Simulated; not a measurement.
# C2Cl3F3: the cost of one run

Program: an electronic-structure code. Level of theory: the levels named in each step. These are calculated values, not measurements.

**1. The structure to begin with**

Bond lengths: F1–C2 1.336 Å, C2–F3 1.338 Å, C2–Cl4 1.775 Å, C2–C5 1.544 Å, C5–F6 1.344 Å, C5–Cl7 1.774 Å, C5–Cl8 1.769 Å. Angles: F1–C2–F3 106.7°, F1–C2–Cl4 109.6°, F1–C2–C5 110.1°, F3–C2–Cl4 109.3°, F3–C2–C5 110.6°, Cl4–C2–C5 110.4°, C2–C5–F6 109.3°, C2–C5–Cl7 109.6°, C2–C5–Cl8 109.2°, F6–C5–Cl7 108.7°, F6–C5–Cl8 109.0°, Cl7–C5–Cl8 111.0°.

Structure file:

```xyz
8

F    -1.1808    1.2606    0.4985
C    -0.9044    0.0901   -0.0841
F    -1.4960    0.1076   -1.2835
Cl   -1.5832   -1.2325    0.8863
C     0.6230   -0.0806   -0.2347
F     0.8835   -1.2792   -0.7851
Cl    1.2616    1.1868   -1.2997
Cl    1.3780   -0.0053    1.3628
```

**2. A rough first relaxation, PBE-D4/def2-SVP**

input.yaml

```yaml
crystal:
  periodic: [false, false, false]
  atoms:
    - { symbol: F, position_ang: [-1.18079, 1.26059, 0.49855] }
    - { symbol: C, position_ang: [-0.90445, 0.0901, -0.08407] }
    - { symbol: F, position_ang: [-1.49601, 0.10762, -1.28351] }
    - { symbol: Cl, position_ang: [-1.58322, -1.23246, 0.88633] }
    - { symbol: C, position_ang: [0.623, -0.08061, -0.23473] }
    - { symbol: F, position_ang: [0.88349, -1.27924, -0.78511] }
    - { symbol: Cl, position_ang: [1.26159, 1.18682, -1.29973] }
    - { symbol: Cl, position_ang: [1.37797, -0.00525, 1.36277] }
magnetization:
  spin_polarized: true
  initial_magnetization: 1
total_charge: 1
basis:
  gaussian: { orbitals: def2-SVP }
hamiltonian:
  xc: pbe
  dispersion: d4
relax:
  f_tol: 0.03
  max_steps: 200
```

Run with:

```console
dft run input.yaml --threads 4 --pin off --max-ram 10240MiB --backend cpu --events-out ev --progress --plain --runs-dir out
```

**Question.** How long does this run take on 4 threads of Intel Xeon Platinum 8375C at 2.90GHz (Ice Lake), shared host, and how much memory does it need?

About 25 s, with a peak of 0.37 GiB.
